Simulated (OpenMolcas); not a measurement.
# [CuHCl5O]4− (SMILES [OH][Cu-4]([Cl])([Cl])([Cl])([Cl])[Cl]): a chain of runs

We compute a series of 9 runs (ROHF/ANO-RCC-MB, CASSCF(9,5)/ANO-RCC-VDZ, CASPT2(9,5)/ANO-RCC-VDZ, SC-NEVPT2(9,5)/ANO-RCC-VDZ, MC-PDFT[tPBE](9,5)/ANO-RCC-VDZ, CASPT2[IPEA 0](9,5)/ANO-RCC-VDZ) of [CuHCl5O]4−. 

The results are computed with OpenMolcas 26.06.

## (1) Starting point

[CuHCl5O]4− has 8 atoms, charge -4, and is taken as a doublet. As SMILES, `[OH][Cu-4]([Cl])([Cl])([Cl])([Cl])[Cl]`. Geometry: a GFN2-xTB relaxation, a rough one for these elements and not checked as a minimum. This is one conformer, not always the lowest.

Bond lengths: Cu1–O2 1.825 Å, Cu1–Cl4 2.222 Å, Cu1–Cl5 2.373 Å, Cu1–Cl6 2.671 Å, Cu1–Cl7 2.503 Å, Cu1–Cl8 2.498 Å, O2–H3 0.965 Å. Some angles: O2–Cu1–Cl4 173.3°, O2–Cu1–Cl5 90.9°, O2–Cu1–Cl6 83.7°, O2–Cu1–Cl7 89.3°, O2–Cu1–Cl8 89.5°, Cl4–Cu1–Cl5 95.7°, Cl4–Cu1–Cl6 89.7°, Cl4–Cu1–Cl7 90.2°, Cl4–Cu1–Cl8 90.3°, Cl5–Cu1–Cl6 174.6°.

## (2) The energy at ROHF/ANO-RCC-MB (DKH2) (run 1)

coord.xyz

```xyz
8

Cu     0.200710    -0.050110    -0.262410
O      0.298870     0.132690     1.551080
H     -0.600720     0.268550     1.872790
Cl    -0.173340    -0.241700    -2.444050
Cl     2.558800    -0.270810    -0.406860
Cl    -2.424540     0.226460     0.147740
Cl     0.286370     2.441620    -0.485980
Cl    -0.146140    -2.506700     0.027680
```

step1.inp

```
* Cl5CuHO Hartree-Fock

&gateway
 coord = coord.xyz
 basis = ANO-RCC-MB
 group = NoSym

&seward

&scf
 uhf
 charge = -4
 spin = 2
 prorbitals = 1 2

&rasscf
 fileorb = $Project.UnaOrb
 spin = 2
 nactel = 1 0 0
 inactive = 63
 ras2 = 1
 outorbitals = Canonical
 orblisting = Few
```

Run with:

```
$ export MOLCAS_MEM=1860
$ pymolcas step1.inp > step1.log
```

The program printed:

```text
--- Start Module: gateway ---
[...]
--- Stop Module: gateway /rc=_RC_ALL_IS_WELL_ ---
[...]
      Basis functions           69
[...]
--- Start Module: scf ---
[...]
       Convergence after  24 Iterations
[...]
::    Total SCF energy                              -4032.5995549537
[...]
      Total spin, S                                     0.5002619775
[...]
--- Stop Module: scf /rc=_RC_ALL_IS_WELL_ ---
[...]
--- Start Module: rasscf ---
[...]
      Number of active orbitals                  1
[...]
      Spin quantum number                      0.5
[...]
      Active orbitals                            1
[...]
      Number of CSFs                             1
[...]
      Number of root(s) required                 1
[...]
      Convergence after  7 iterations
[...]
      printout of CI-coefficients larger than  0.05 for root  1
      energy=   -4032.599381
      conf/sym  1     Coeff  Weight
             1  u   1.00000 1.00000
      Natural orbitals and occupation numbers for root  1
      sym 1:   1.000000
      ************************************************************************************************************************
      *                                                    Final results                                                     *
[...]
::    RASSCF root number  1 Total energy:  -4032.59938141
[...]
      Total electronic charge=  127.000000
      Total            charge=   -4.000000
[...]
      Dipole Moment (debye):
      Origin of the operator (angstrom)=    0.0798   -0.0512   -0.3940
                   X=  5.6432E-01               Y= -1.8809E-01               Z= -1.2644E+00           Total=  1.3973E+00
      Center of Charge (angstrom)
[...]
--- Stop Module: rasscf /rc=_RC_ALL_IS_WELL_ ---
[...]
```

Wall time 15 s (1 thread of Arm Neoverse V2, shared host); peak memory 0.46 GiB.

## (3) The vertical excitations at CASSCF(9,5)/ANO-RCC-VDZ (DKH2, RICD fitting, 5 states averaged) (run 2)

coord.xyz is that of step 2.

step2.input

```
&GATEWAY
 Coord=coord.xyz
 Basis=ANO-RCC-MB
 Group=NoSym

&SEWARD

&RASSCF
 FileOrb=$CurrDir/step1.RasOrb
 Alter=4
 1 42 60
 1 43 61
 1 44 62
 1 45 63
 Spin=2
 Nactel=9 0 0
 Inactive=59
 Ras2=5
 CIRoot=5 5 1
 OrbListing=Nothing
>>> COPY $Project.RunFile RUNFIL1
>>> COPY $Project.RasOrb INPORB

&GATEWAY
 Coord=coord.xyz
 Basis=ANO-RCC-VDZ
 Group=NoSym
 RICD

&SEWARD
>>> COPY $Project.RunFile RUNFIL2

&EXPBAS

&RASSCF
 FileOrb=$Project.ExpOrb
 Spin=2
 Nactel=9 0 0
 Inactive=59
 Ras2=5
 CIRoot=5 5 1
 OrbListing=Few
```

Run with:

```
$ export MOLCAS_MEM=1860
$ pymolcas step2.input > step2.log
```

The program printed:

```text
--- Start Module: gateway ---
[...]
--- Stop Module: gateway /rc=_RC_ALL_IS_WELL_ ---
[...]
      Basis functions           69
[...]
      Number of active orbitals                  5
[...]
      Spin quantum number                      0.5
[...]
      Active orbitals                            5
[...]
      Number of CSFs                             5
[...]
      Number of root(s) required                 5
[...]
      Convergence after 13 iterations
[...]
      printout of CI-coefficients larger than  0.05 for root  1
      energy=   -4032.598783
      conf/sym  11111     Coeff  Weight
             1  2222u   0.83953 0.70481
             3  22u22  -0.18773 0.03524
             4  2u222  -0.50764 0.25770
[...]
      Natural orbitals and occupation numbers for root  1
      sym 1:   2.000000   2.000000   2.000000   2.000000   1.000000
      Natural orbitals and occupation numbers for root  2
      sym 1:   2.000000   2.000000   1.000000   2.000000   2.000000
      Natural orbitals and occupation numbers for root  3
      sym 1:   1.000000   2.000000   2.000000   2.000000   2.000000
[...]
::    RASSCF root number  1 Total energy:  -4032.59878294
::    RASSCF root number  2 Total energy:  -4032.56188310
[...]
      Basis functions          103
[...]
--- Start Module: expbas ---
[...]
      Convergence after 19 iterations
[...]
      Natural orbitals and occupation numbers for root  2
      sym 1:   2.000000   2.000000   1.000000   2.000000   2.000000
      Natural orbitals and occupation numbers for root  3
      sym 1:   1.000000   2.000000   2.000000   2.000000   2.000000
      Natural orbitals and occupation numbers for root  4
      sym 1:   2.000000   1.000000   2.000000   2.000000   2.000000
      Natural orbitals and occupation numbers for root  5
      sym 1:   2.000000   2.000000   2.000000   1.000000   2.000000
      ************************************************************************************************************************
      *                                                    Final results                                                     *
[...]
::    RASSCF root number  2 Total energy:  -4032.87605057
::    RASSCF root number  3 Total energy:  -4032.87436521
::    RASSCF root number  4 Total energy:  -4032.87053683
::    RASSCF root number  5 Total energy:  -4032.86372604
[...]
      Total electronic charge=  127.000000
      Total            charge=   -4.000000
[...]
      Dipole Moment (debye):
      Origin of the operator (angstrom)=    0.0798   -0.0512   -0.3940
                   X= -8.1122E-02               Y= -1.3999E-01               Z= -1.4842E+00           Total=  1.4930E+00
      Center of Charge (angstrom)
[...]
```

Wall time 28 s (1 thread of Arm Neoverse V2, shared host); peak memory 0.46 GiB.

The roots found:

| excited state | energy (eV) |
| --- | --- |
| 1 | 0.764 |
| 2 | 0.810 |
| 3 | 0.914 |
| 4 | 1.100 |

Runs 3 to 4 aren't shown in full; the table further down has their settings and results.

## (4) The excited states at SC-NEVPT2(9,5)/ANO-RCC-VDZ (DKH2, RICD fitting, pt2 variant QD-SC-NEVPT2, 5 states averaged) (run 5)

coord.xyz is that of step 3.

step5.input

```
* Cl5CuHO NEVPT2

&GATEWAY
 COORD = coord.xyz
 BASIS = ANO-RCC-VDZ
 GROUP = NoSym
 RICD

&SEWARD

&RASSCF
 FILEORB = $CurrDir/step2.RasOrb
 SPIN = 2
 NACTEL = 9 0 0
 INACTIVE = 59
 RAS2 = 5
 CIROOT = 5 5 1
 ORBLISTING = Few

&CASPT2
 SC-NEVPT2
 MULTISTATE = all

&RASSI
 NROFJOBIPHS = 1 all
 IPHNAMES
 JOBMIX
 EJOB
```

Run with:

```
$ export MOLCAS_MEM=1860
$ pymolcas step5.input > step5.log
```

The program printed:

```text
--- Start Module: gateway ---
[...]
--- Stop Module: gateway /rc=_RC_ALL_IS_WELL_ ---
[...]
      Basis functions          103
[...]
      Number of active orbitals                  5
[...]
      Spin quantum number                      0.5
[...]
      Active orbitals                            5
[...]
      Number of CSFs                             5
[...]
      Number of root(s) required                 5
[...]
      Convergence after  4 iterations
[...]
      printout of CI-coefficients larger than  0.05 for root  1
      energy=   -4032.904134
      conf/sym  11111     Coeff  Weight
             1  2222u   0.95008 0.90266
             2  222u2  -0.13061 0.01706
             3  22u22  -0.07721 0.00596
             4  2u222  -0.16133 0.02603
             5  u2222   0.21976 0.04829
[...]
      Natural orbitals and occupation numbers for root  1
      sym 1:   2.000000   2.000000   2.000000   2.000000   1.000000
      Natural orbitals and occupation numbers for root  2
      sym 1:   2.000000   2.000000   1.000000   2.000000   2.000000
      Natural orbitals and occupation numbers for root  3
      sym 1:   2.000000   1.000000   2.000000   2.000000   2.000000
      Natural orbitals and occupation numbers for root  4
      sym 1:   2.000000   1.000000   2.000000   2.000000   2.000000
      Natural orbitals and occupation numbers for root  5
      sym 1:   2.000000   2.000000   2.000000   1.000000   2.000000
      ************************************************************************************************************************
      *                                                    Final results                                                     *
[...]
::    RASSCF root number  1 Total energy:  -4032.90413360
::    RASSCF root number  2 Total energy:  -4032.87605055
[...]
      Total electronic charge=  127.000000
      Total            charge=   -4.000000
[...]
::    RASSI State    2     Total energy:   -4033.56527652884779
::    RASSI State    3     Total energy:   -4033.56089888865063
::    RASSI State    4     Total energy:   -4033.55475750173537
::    RASSI State    5     Total energy:   -4033.54637764265408
[...]
  SPIN-FREE ENERGIES:
  (Shifted by EMIN (a.u.) =      -4033.6032051452)
 SF State       Relative EMIN(au)   Rel lowest level(eV)    D:o, cm**(-1)
     1             0.0000000000        0.0000000000              0.0000
     2             0.0379286163        1.0320902280           8324.3691
     3             0.0423062565        1.1512118863           9285.1501
     4             0.0484476434        1.3183275377          10633.0287
     5             0.0568275025        1.5463551199          12472.1952
[...]
```

Run time: 15 s. Hardware: 1 thread of Arm Neoverse V2, shared host; peak memory 0.16 GiB.

The roots found:

| excited state | energy (eV) | strength |
| --- | --- | --- |
| 1 | 1.032 | 0.0000 |
| 2 | 1.151 | 0.0000 |
| 3 | 1.318 | 0.0000 |
| 4 | 1.546 | 0.0000 |

Runs 6 to 8 aren't shown in full; the table further down has their settings and results.

## (5) The vertical excitations at CASPT2[IPEA 0](9,5)/ANO-RCC-VDZ (DKH2, RICD fitting, ipea shift 0 Eh, pt2 variant XMS, 5 states averaged) (run 9)

coord.xyz is that of step 4.

step9.input

```
* Cl5CuHO CASPT2
>>> EXPORT MOLCAS_PRINT=2

&GATEWAY
  COORD = coord.xyz
  BASIS = ANO-RCC-VDZ
  GROUP = NoSym
  RICD

&SEWARD

&RASSCF
  FILEORB = $CurrDir/step2.RasOrb
  SPIN = 2
  NACTEL = 9 0 0
  INACTIVE = 59
  RAS2 = 5
  CIROOT = 5 5 1
  ORBLISTING = Few
  PRWF = 0.1

&CASPT2
  XMULTISTATE = all
  IPEA = 0
  IMAGINARY = 0.1
```

Run with:

```
$ export MOLCAS_MEM=1860
$ pymolcas step9.input > step9.log
```

The program printed:

```text
--- Start Module: gateway ---
[...]
--- Stop Module: gateway /rc=_RC_ALL_IS_WELL_ ---
[...]
      Basis functions          103
[...]
--- Start Module: rasscf ---
[...]
      Number of active orbitals                  5
[...]
      Spin quantum number                      0.5
[...]
      Active orbitals                            5
[...]
      Number of CSFs                             5
[...]
      Number of root(s) required                 5
[...]
      Convergence after  4 iterations
[...]
      printout of CI-coefficients larger than  0.10 for root  1
      energy=   -4032.904134
      conf/sym  11111     Coeff  Weight
             1  2222u   0.95008 0.90266
             2  222u2  -0.13061 0.01706
             4  2u222  -0.16133 0.02603
             5  u2222   0.21976 0.04829
[...]
      Natural orbitals and occupation numbers for root  1
      sym 1:   2.000000   2.000000   2.000000   2.000000   1.000000
      Natural orbitals and occupation numbers for root  2
      sym 1:   2.000000   2.000000   1.000000   2.000000   2.000000
      Natural orbitals and occupation numbers for root  3
      sym 1:   2.000000   1.000000   2.000000   2.000000   2.000000
      Natural orbitals and occupation numbers for root  4
      sym 1:   2.000000   1.000000   2.000000   2.000000   2.000000
      Natural orbitals and occupation numbers for root  5
      sym 1:   2.000000   2.000000   2.000000   1.000000   2.000000
      ************************************************************************************************************************
      *                                                    Final results                                                     *
[...]
::    RASSCF root number  1 Total energy:  -4032.90413360
::    RASSCF root number  2 Total energy:  -4032.87605055
[...]
      Total electronic charge=  127.000000
      Total            charge=   -4.000000
[...]
      Dipole Moment (debye):
      Origin of the operator (angstrom)=    0.0798   -0.0512   -0.3940
                   X= -8.1119E-02               Y= -1.3999E-01               Z= -1.4842E+00           Total=  1.4930E+00
      Center of Charge (angstrom)
[...]
--- Stop Module: rasscf /rc=_RC_ALL_IS_WELL_ ---
[...]
--- Start Module: caspt2 ---
[...]
::    XMS-CASPT2 Root  2     Total energy:  -4033.60682369
::    XMS-CASPT2 Root  3     Total energy:  -4033.60265416
::    XMS-CASPT2 Root  4     Total energy:  -4033.59571382
::    XMS-CASPT2 Root  5     Total energy:  -4033.58607491
[...]
--- Stop Module: caspt2 /rc=_RC_ALL_IS_WELL_ ---
[...]
```

It took 18 s on 1 thread of Arm Neoverse V2, shared host; peak memory 0.16 GiB.

The roots found:

| excited state | energy (eV) |
| --- | --- |
| 1 | 1.078 |
| 2 | 1.192 |
| 3 | 1.380 |
| 4 | 1.643 |

## (6) The series

| run | level | integral approximation | task | energy (Eh) | wall time |
| --- | --- | --- | --- | --- | --- |
| 1 | ROHF/ANO-RCC-MB (DKH2) | none | energy | -4032.599381 | 15 s |
| 2 | CASSCF(9,5)/ANO-RCC-VDZ (DKH2, RICD fitting, 5 states averaged) | RICD | excited | -4032.904133 | 28 s |
| 3 | CASSCF(9,5)/ANO-RCC-VDZ (DKH2, RICD fitting, multiplet size 2, 5 states averaged) | RICD | magnetism | -4032.904134 | 9.6 s |
| 4 | CASPT2(9,5)/ANO-RCC-VDZ (DKH2, RICD fitting, ipea shift 0.25 Eh, multiplet size 2, pt2 variant XMS, 5 states averaged) | RICD | magnetism | -4033.643248 | 17 s |
| 5 | SC-NEVPT2(9,5)/ANO-RCC-VDZ (DKH2, RICD fitting, pt2 variant QD-SC-NEVPT2, 5 states averaged) | RICD | excited | -4033.603205 | 15 s |
| 6 | MC-PDFT[tPBE](9,5)/ANO-RCC-VDZ (DKH2, RICD fitting, 5 states averaged) | RICD | excited | -4037.175826 | 17 s |
| 7 | CASPT2(9,5)/ANO-RCC-VDZ (DKH2, RICD fitting, ipea shift 0.25 Eh, pt2 variant SS) | RICD | energy | -4033.636979 | 11 s |
| 8 | SC-NEVPT2(9,5)/ANO-RCC-VDZ (DKH2, RICD fitting, pt2 variant SC-NEVPT2) | RICD | energy | -4033.602817 | 11 s |
| 9 | CASPT2[IPEA 0](9,5)/ANO-RCC-VDZ (DKH2, RICD fitting, ipea shift 0 Eh, pt2 variant XMS, 5 states averaged) | RICD | excited | -4033.646443 | 18 s |

## (7) Summary of results

| quantity | value |
| --- | --- |
| run 9, CASPT2[IPEA 0](9,5)/ANO-RCC-VDZ: energy of the lowest of 5 roots | -4033.64644 Eh |
| run 9, CASPT2[IPEA 0](9,5)/ANO-RCC-VDZ: lowest excitation energy within this active space | 1.08 eV |

In run 1 the basis is minimal, so the values are rough. All runs together took 2.4 min, the longest 28 s.

A small anion of this charge may not be bound in the gas phase; the finite basis can hold electrons that would leave.
